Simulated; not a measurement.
# AlCl2H3OSi: molecular dynamics, part 2 of 2

Purpose: to follow the molecule's vibrations and see whether its bonds hold. The start is relaxed first. Runs: 150 steps of 0.5 fs at constant energy, with velocities drawn for 700 K; 40 steps of 2 fs at constant energy, with velocities drawn for 300 K.

RKS PBE-D4/def2-SVP. The steps go on from the part before.

### Step 7. Positions and forces

Positions (Å) and forces (eV/Å):

```xyz
8
time_fs=9.5 T=334 dE=0.2845
Al   -0.147   -0.029   -0.296    0.214    0.060    0.802
O    -0.678   -0.223    1.318   -0.616   -0.014    0.624
Si   -1.361   -0.449    2.864   -0.527    1.398    0.032
H    -2.616   -1.287    2.830    0.139   -0.079   -0.233
H    -0.352   -1.137    3.733    0.075    0.083    0.027
H    -1.917    0.938    3.613    0.907   -1.390   -1.015
Cl    1.933    0.158   -0.511   -0.071   -0.027   -0.137
Cl   -1.422    0.116   -1.935   -0.121   -0.031   -0.099
8
time_fs=19.0 T=200 dE=0.3891
Al   -0.161   -0.053   -0.317   -0.007    0.070    1.568
O    -0.630   -0.231    1.356   -0.491    0.220   -0.433
Si   -1.359   -0.425    2.884    1.341   -3.107   -2.035
H    -2.608   -1.261    2.800    0.044   -0.169   -0.185
H    -0.357   -1.149    3.758   -0.106    0.112   -0.072
H    -1.795    0.696    3.525   -0.715    3.006    1.243
Cl    1.924    0.164   -0.485   -0.090   -0.049   -0.233
Cl   -1.432    0.126   -1.974    0.024   -0.083    0.147
8
time_fs=28.0 T=192 dE=0.3948
Al   -0.173   -0.073   -0.295   -0.091    0.289    0.646
O    -0.610   -0.230    1.374   -0.279    0.065   -0.780
Si   -1.337   -0.445    2.868   -0.590    1.765    0.433
H    -2.578   -1.288    2.704    0.018    0.102    0.064
H    -0.379   -1.130    3.772    0.196   -0.145    0.199
H    -1.754    1.038    3.609    0.505   -1.821   -1.041
Cl    1.913    0.168   -0.465   -0.147   -0.078   -0.247
Cl   -1.442    0.134   -2.006    0.388   -0.175    0.726
8
time_fs=37.5 T=366 dE=0.2595
Al   -0.188   -0.085   -0.254    0.158    0.482   -1.167
O    -0.605   -0.226    1.360   -0.444   -0.196    0.284
Si   -1.322   -0.431    2.858    0.770   -1.721   -0.619
H    -2.541   -1.283    2.628   -0.100    0.109    0.252
H    -0.366   -1.141    3.823   -0.286    0.119   -0.326
H    -1.564    0.866    3.376   -0.567    1.522    0.715
Cl    1.898    0.170   -0.450   -0.137   -0.084   -0.255
Cl   -1.442    0.138   -2.023    0.604   -0.232    1.117
8
time_fs=47.0 T=329 dE=0.2886
Al   -0.199   -0.081   -0.247    0.274    0.486   -1.464
O    -0.621   -0.232    1.353   -0.106   -0.381   -0.139
Si   -1.294   -0.447    2.837   -0.849    1.825    0.488
H    -2.552   -1.238    2.651   -0.182    0.013    0.193
H    -0.415   -1.137    3.794    0.408   -0.279    0.285
H    -1.538    1.065    3.319   -0.023   -1.390   -0.100
Cl    1.879    0.170   -0.442    0.002   -0.062   -0.250
Cl   -1.429    0.137   -2.014    0.476   -0.211    0.987
8
time_fs=56.0 T=445 dE=0.1983
Al   -0.201   -0.065   -0.279    0.267    0.210    0.007
O    -0.643   -0.256    1.338    0.093   -0.247   -0.967
Si   -1.284   -0.440    2.827   -0.872    0.982    1.564
H    -2.610   -1.180    2.749    0.230    0.072    0.036
H    -0.371   -1.193    3.807   -0.218    0.305   -0.428
H    -1.574    1.047    3.333    0.229   -1.225   -0.147
Cl    1.863    0.169   -0.439    0.323    0.000   -0.273
Cl   -1.406    0.130   -1.983   -0.051   -0.097    0.207
8
time_fs=65.5 T=442 dE=0.2005
Al   -0.193   -0.040   -0.314    0.497   -0.075    1.166
O    -0.667   -0.293    1.285   -0.670   -0.078    0.646
Si   -1.293   -0.422    2.844    0.048   -0.985   -1.173
H    -2.616   -1.113    2.863   -0.151   -0.290   -0.168
H    -0.359   -1.174    3.705    0.363   -0.206    0.228
H    -1.586    0.857    3.406   -0.051    1.494    0.536
Cl    1.853    0.168   -0.443    0.760    0.085   -0.311
Cl   -1.384    0.122   -1.948   -0.796    0.055   -0.924
8
time_fs=75.0 T=214 dE=0.3781
Al   -0.172   -0.018   -0.313    0.099   -0.218    1.320
O    -0.723   -0.335    1.258   -0.662    0.186    0.713
Si   -1.303   -0.423    2.841    0.002    1.260    0.607
H    -2.642   -1.134    2.915    0.227    0.042   -0.147
H    -0.257   -1.190    3.645   -0.302    0.222   -0.112
H    -1.586    1.071    3.601    0.490   -1.709   -1.111
Cl    1.861    0.169   -0.455    0.968    0.127   -0.242
Cl   -1.380    0.114   -1.933   -0.821    0.088   -1.026
```

Reading of run 1. The temperature starts at 700 K and averages 311 K in the second half, where it ranges from 101 to 543 K; a mean near half the start is what vibrations about a minimum give, since they share energy equally between motion and strain. The total energy strays from its start by at most 0.22 meV/atom, 0.7 % of the mean kinetic energy, which is good for a step of 0.5 fs. The bonds all hold.

### Step 8. Run 2

40 steps of 2 fs at constant energy, with velocities drawn for 300 K, from the relaxed start.

Contents of input.yaml:

```yaml
crystal:
  periodic: [false, false, false]
  atoms:
    - { symbol: Al, position_ang: [-0.128302, -0.003668, -0.249054] }
    - { symbol: O, position_ang: [-0.755041, -0.214011, 1.304911] }
    - { symbol: Si, position_ang: [-1.370615, -0.451387, 2.836186] }
    - { symbol: H, position_ang: [-2.574591, -1.351859, 2.769082] }
    - { symbol: H, position_ang: [-0.32807, -1.089018, 3.713746] }
    - { symbol: H, position_ang: [-1.773846, 0.871572, 3.427554] }
    - { symbol: Cl, position_ang: [1.940798, 0.15235, -0.540355] }
    - { symbol: Cl, position_ang: [-1.413332, 0.105321, -1.899071] }
basis:
  gaussian: { orbitals: def2-SVP }
hamiltonian:
  xc: pbe
  dispersion: d4
md:
  timestep: 2.0
  n_steps: 40
  ensemble: nve
  temperature: 300.0
  initial_velocities: maxwell_boltzmann
  seed: 410190
```

Run with:

```bash
$ dft run input.yaml --threads 2 --pin off --max-ram 3072MiB --backend cpu --events-out ev --progress --plain --runs-dir out
```

Output (excerpt; [...] marks lines left out):

```text
Warning: RAYON_NUM_THREADS=2 ignored (pool sized by the plan → 2); use --threads N
[...]
Functional definition: PBE
[...]
1096 factors; their error is unknown
[...]
mean field -41587.42190095 eV, -1528.3095658929 hartree, gradient 6.0e-5 eV, S^2 0.000000; 0 other end points of the search recorded, 0 dependent functions left out
[...]
reference -41587.42194138 eV, -1528.3095673785 hartree; 36, 36 occupied and 65, 65 virtual orbitals, 1096 factors
md step     0: t =     0.00 fs  T =   300.0 K  F+E_penalty+E_count = -41587.63653243 eV  E_kin = 0.232668 eV  conserved = -41587.40386444 eV  (24 SCF iters)
[...]
md step    10: t =    20.00 fs  T =   170.1 K  F+E_penalty+E_count = -41587.53155812 eV  E_kin = 0.131909 eV  conserved = -41587.39964866 eV  (27 SCF iters, 3 dispersion substeps)
[...]
md step    40: t =    80.00 fs  T =   175.7 K  F+E_penalty+E_count = -41587.53518275 eV  E_kin = 0.136261 eV  conserved = -41587.39892153 eV  (26 SCF iters, 5 dispersion substeps)
Total energy: -41587.53522304 eV, -1528.3137304030 hartree
Atom 0 at    -0.200602     0.060113    -0.265279 Å, force    -0.290000     0.029858     0.434321 eV/Å
Atom 1 at    -0.972488     0.050018     1.244796 Å, force     0.087290    -0.070816    -0.377345 eV/Å
Atom 2 at    -1.161883    -0.513234     2.791618 Å, force    -0.449514     0.432380     0.364410 eV/Å
Atom 3 at    -1.883071    -1.814019     2.837530 Å, force    -0.469465    -0.116462    -0.111354 eV/Å
Atom 4 at     0.118570    -0.868313     3.409151 Å, force     0.783270     0.065226     0.311635 eV/Å
Atom 5 at    -1.843302     0.597073     3.575736 Å, force     0.055091    -0.362555    -0.061872 eV/Å
Atom 6 at     1.857875     0.075207    -0.401248 Å, force     0.585235     0.005334    -0.050349 eV/Å
Atom 7 at    -1.372999     0.078428    -1.960888 Å, force    -0.301906     0.017034    -0.509447 eV/Å
Dipole moment:    -0.016696    -0.037720     0.131447 e Å
```

Run time: 67 s. Hardware: 2 threads of Arm Neoverse V2, shared host; peak memory 0.14 GiB.

### Step 9. Frames and traces

One step in 3; energies are changes from step 0:

```csv
time (fs),T (K),potential energy change (meV/atom),total energy change (meV/atom)
0.0,300,0.0,0.00
6.0,219,8.2,0.32
12.0,149,15.4,0.77
18.0,167,13.6,0.74
24.0,148,15.2,0.53
30.0,177,12.1,0.17
36.0,188,11.1,0.20
42.0,128,17.4,0.77
48.0,161,14.3,0.83
54.0,223,7.8,0.41
60.0,196,10.2,0.14
66.0,138,16.0,0.34
72.0,148,15.5,0.70
78.0,171,13.3,0.76
80.0,176,12.7,0.62
```

time (fs), T (K) and a bar:
```
      0.0        300 ##############################
      4.0        229 ##################
      6.0        219 ################
     10.0        153 ####
     14.0        182 #########
     18.0        167 #######
     20.0        170 #######
     24.0        148 ####
     28.0        148 ###
     32.0        170 #######
     34.0        166 #######
     38.0        178 #########
     42.0        128 
     46.0        165 ######
     48.0        161 ######
     52.0        235 ###################
     56.0        199 ############
     60.0        196 ############
     62.0        151 ####
     66.0        138 ##
     70.0        133 #
     74.0        189 ###########
     76.0        197 ############
     80.0        176 ########
```

### Step 10. Frames from the trajectory

Extended XYZ, with forces in eV/Å:

```xyz
8
time_fs=10.0 T=153 dE=0.1202
Al   -0.105    0.027   -0.266   -0.748   -0.169    0.285
O    -0.820   -0.187    1.270   -0.116    0.049    0.824
Si   -1.365   -0.458    2.872    0.915   -1.386   -0.914
H    -2.457   -1.526    2.840    0.051    0.514   -0.054
H    -0.262   -1.168    3.708   -0.361    0.571   -0.392
H    -1.780    0.799    3.530   -0.154    0.356    0.074
Cl    1.959    0.139   -0.530    0.126    0.035   -0.019
Cl   -1.429    0.097   -1.915    0.286    0.029    0.196
8
time_fs=20.0 T=170 dE=0.1050
Al   -0.108    0.052   -0.270   -0.952   -0.305    0.846
O    -0.888   -0.157    1.273    0.513    0.094   -0.351
Si   -1.340   -0.482    2.876   -0.227    0.962   -0.949
H    -2.466   -1.453    2.864   -0.135   -0.259    0.031
H    -0.181   -0.988    3.622    0.476   -0.318    0.346
H    -1.834    0.787    3.571    0.154   -0.264   -0.243
Cl    1.980    0.127   -0.519   -0.232    0.035    0.044
Cl   -1.438    0.089   -1.925    0.403    0.054    0.277
8
time_fs=30.0 T=177 dE=0.0970
Al   -0.141    0.067   -0.249    0.009   -0.241    0.117
O    -0.929   -0.122    1.262    0.443   -0.065   -0.352
Si   -1.309   -0.495    2.854   -0.046    0.722   -0.175
H    -2.447   -1.469    2.902    0.153   -0.275   -0.016
H    -0.064   -0.910    3.589   -0.106   -0.230   -0.004
H    -1.833    0.756    3.514    0.072   -0.015    0.013
Cl    1.994    0.116   -0.508   -0.893    0.031    0.155
Cl   -1.436    0.083   -1.929    0.368    0.071    0.262
8
time_fs=40.0 T=137 dE=0.1322
Al   -0.172    0.073   -0.227    1.091   -0.094   -1.204
O    -0.947   -0.091    1.238   -0.166   -0.147    0.726
Si   -1.281   -0.489    2.823    0.571   -0.988    0.381
H    -2.268   -1.656    2.918    0.138    0.455   -0.155
H    -0.013   -1.009    3.555   -0.508    0.373   -0.369
H    -1.789    0.732    3.480   -0.215    0.285    0.280
Cl    1.984    0.106   -0.492   -1.144    0.038    0.210
Cl   -1.424    0.078   -1.925    0.234    0.078    0.131
8
time_fs=50.0 T=196 dE=0.0848
Al   -0.171    0.075   -0.238    0.477   -0.133   -0.265
O    -0.968   -0.066    1.241    0.264    0.287   -0.585
Si   -1.247   -0.491    2.803   -0.522    0.224    0.635
H    -2.148   -1.675    2.826   -0.379   -0.097    0.049
H    -0.008   -0.953    3.440    0.656   -0.056    0.375
H    -1.821    0.706    3.552    0.079   -0.343   -0.135
Cl    1.945    0.096   -0.471   -0.567    0.045    0.129
Cl   -1.407    0.076   -1.919   -0.007    0.072   -0.202
8
time_fs=60.0 T=196 dE=0.0817
Al   -0.154    0.073   -0.261   -0.725   -0.107    0.491
O    -0.976   -0.027    1.222    0.245    0.130    0.002
Si   -1.216   -0.502    2.803   -0.120    0.291    0.039
H    -2.197   -1.633    2.771    0.125   -0.266    0.134
H     0.123   -0.820    3.424   -0.151   -0.177    0.037
H    -1.871    0.582    3.627    0.128    0.031   -0.138
Cl    1.892    0.088   -0.447    0.720    0.042   -0.026
Cl   -1.389    0.075   -1.917   -0.220    0.056   -0.539
8
time_fs=70.0 T=133 dE=0.1353
Al   -0.160    0.067   -0.270   -1.047   -0.035    0.300
O    -0.972    0.019    1.206   -0.159   -0.291    1.183
Si   -1.190   -0.509    2.804    0.530   -0.462   -0.481
H    -2.108   -1.736    2.822    0.388    0.285   -0.049
H     0.183   -0.822    3.458   -0.637    0.039   -0.336
H    -1.851    0.532    3.619   -0.168    0.399    0.140
Cl    1.858    0.081   -0.423    1.410    0.028   -0.101
Cl   -1.377    0.076   -1.931   -0.316    0.037   -0.656
8
time_fs=80.0 T=176 dE=0.1013
Al   -0.201    0.060   -0.265   -0.290    0.030    0.434
O    -0.973    0.050    1.245    0.087   -0.071   -0.377
Si   -1.162   -0.513    2.792   -0.450    0.432    0.364
H    -1.883   -1.814    2.837   -0.469   -0.117   -0.111
H     0.119   -0.868    3.409    0.783    0.065    0.312
H    -1.843    0.597    3.576    0.055   -0.363   -0.062
Cl    1.858    0.075   -0.401    0.585    0.005   -0.050
Cl   -1.373    0.078   -1.961   -0.302    0.017   -0.509
```

On run 2: The temperature starts at 300 K and averages 170 K in the second half, where it ranges from 120 to 235 K; a mean near half the start is what vibrations about a minimum give, since they share energy equally between motion and strain. The total energy strays from its start by at most 0.90 meV/atom, 5.2 % of the mean kinetic energy, which is poor: the step of 2 fs is too long for the fastest motion. No bond forms or breaks.

### Step 11. What came out

The summary covers parts 1 to 2.

| quantity | value |
| --- | --- |
| relaxation of the start | 16 moves, 0.492 eV lower |
| run 1: length | 150 steps of 0.5 fs |
| run 1: temperature, first and last step | 700 and 214 K |
| run 1: temperature, second half | mean 311 K, from 101 to 543 K |
| run 1: potential energy, second half | +38 meV/atom from this run's first step |
| run 1: largest change of the total energy | 0.22 meV/atom |
| run 1: bonds formed or broken | 0 |
| run 2: length | 40 steps of 2 fs |
| run 2: temperature, first and last step | 300 and 176 K |
| run 2: temperature, second half | mean 170 K, from 120 to 235 K |
| run 2: potential energy, second half | +13 meV/atom from this run's first step |
| run 2: largest change of the total energy | 0.90 meV/atom |
| run 2: bonds formed or broken | 0 |

In words: Mean temperatures of the second halves: 311 K, 170 K. No bond formed or broke in any run. 80 fs on 8 atoms is far too short and small for converged averages. The nuclei move classically, without zero-point motion, which matters most for hydrogen.
